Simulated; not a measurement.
# CH3F3Sn, SMILES F[C](F)(F)[SnH3]: energies of removing a hydrogen

Computed with the program's Python interface.

Input file `ch3f3sn.xyz`:
```text
8

F     0.79320   -1.04430    1.63030
C     0.79800   -0.72990    0.26440
F     0.59800   -1.89620   -0.46170
F     2.10430   -0.16460   -0.04600
Sn   -0.74980    0.64950   -0.26820
H    -0.53270    2.15470    0.65330
H    -0.65030    1.00180   -1.96170
H    -2.26860   -0.02820    0.13380
```

The script, `bde_ch3f3sn.py`:
```python
"""Cost of removing each kind of hydrogen from CH3F3Sn, fragments frozen."""

import dft as az


def single_point(molecule, charge=0, unpaired=0):
    calc = molecule.calculation().basis(gaussian="def2-SVPD").functional("b3lyp", dispersion="d3bj")
    if charge:
        calc = calc.charge(charge)
    if unpaired:
        calc = calc.spin("collinear", total=unpaired)
    report = calc.run(threads=1, pin="off").report
    if report["published_state_doubts"]:
        print("  doubts:", report["published_state_doubts"])
    return report["free_energy_ev"]

def without(molecule, index):
    rest = az.Crystal.molecule()
    for i, site in enumerate(molecule.cartesian_sites):
        if i != index:
            rest = rest.atom(site.symbol, site.position_ang)
    return rest


def main() -> None:
    system = az.Crystal.molecule_from_extxyz("ch3f3sn.xyz")

    whole = single_point(system, 0)
    hydrogen = single_point(az.Crystal.molecule().atom("H", (0, 0, 0)), 0, 1)
    print(f"E(molecule) = {whole:.5f} eV, E(H) = {hydrogen:.5f} eV")
    for index in [7]:
        radical = single_point(without(system, index), 0, 1)
        print(f"H{index}: homolysis {(radical + hydrogen - whole):.3f} eV")


if __name__ == "__main__":
    main()
```

```console
$ python bde_ch3f3sn.py
E(molecule) = -15062.34660 eV, E(H) = -13.63995 eV
H7: homolysis 3.380 eV
```

These settings explore the input space; basis and method may be short of convergence. The geometry is a force-field or estimated start, not a minimum of this method, and the basis set is short of its limit. All parts are taken at fixed geometry, without zero-point energy. def2 sets replace the cores of elements past krypton by effective core potentials. b3lyp holds the VWN-RPA fit, as in Gaussian; the form of ORCA and Turbomole is b3lyp5. The spin-orbit lowering of heavy atoms is left out. Hardware and time: 11 s on 1 thread of INTEL(R) XEON(R) PLATINUM 8581C CPU @ 2.10GHz (Emerald Rapids), on a shared host, peak memory 0.47 GiB.

(Lines on the test bed's own set-up are left out of the output.)
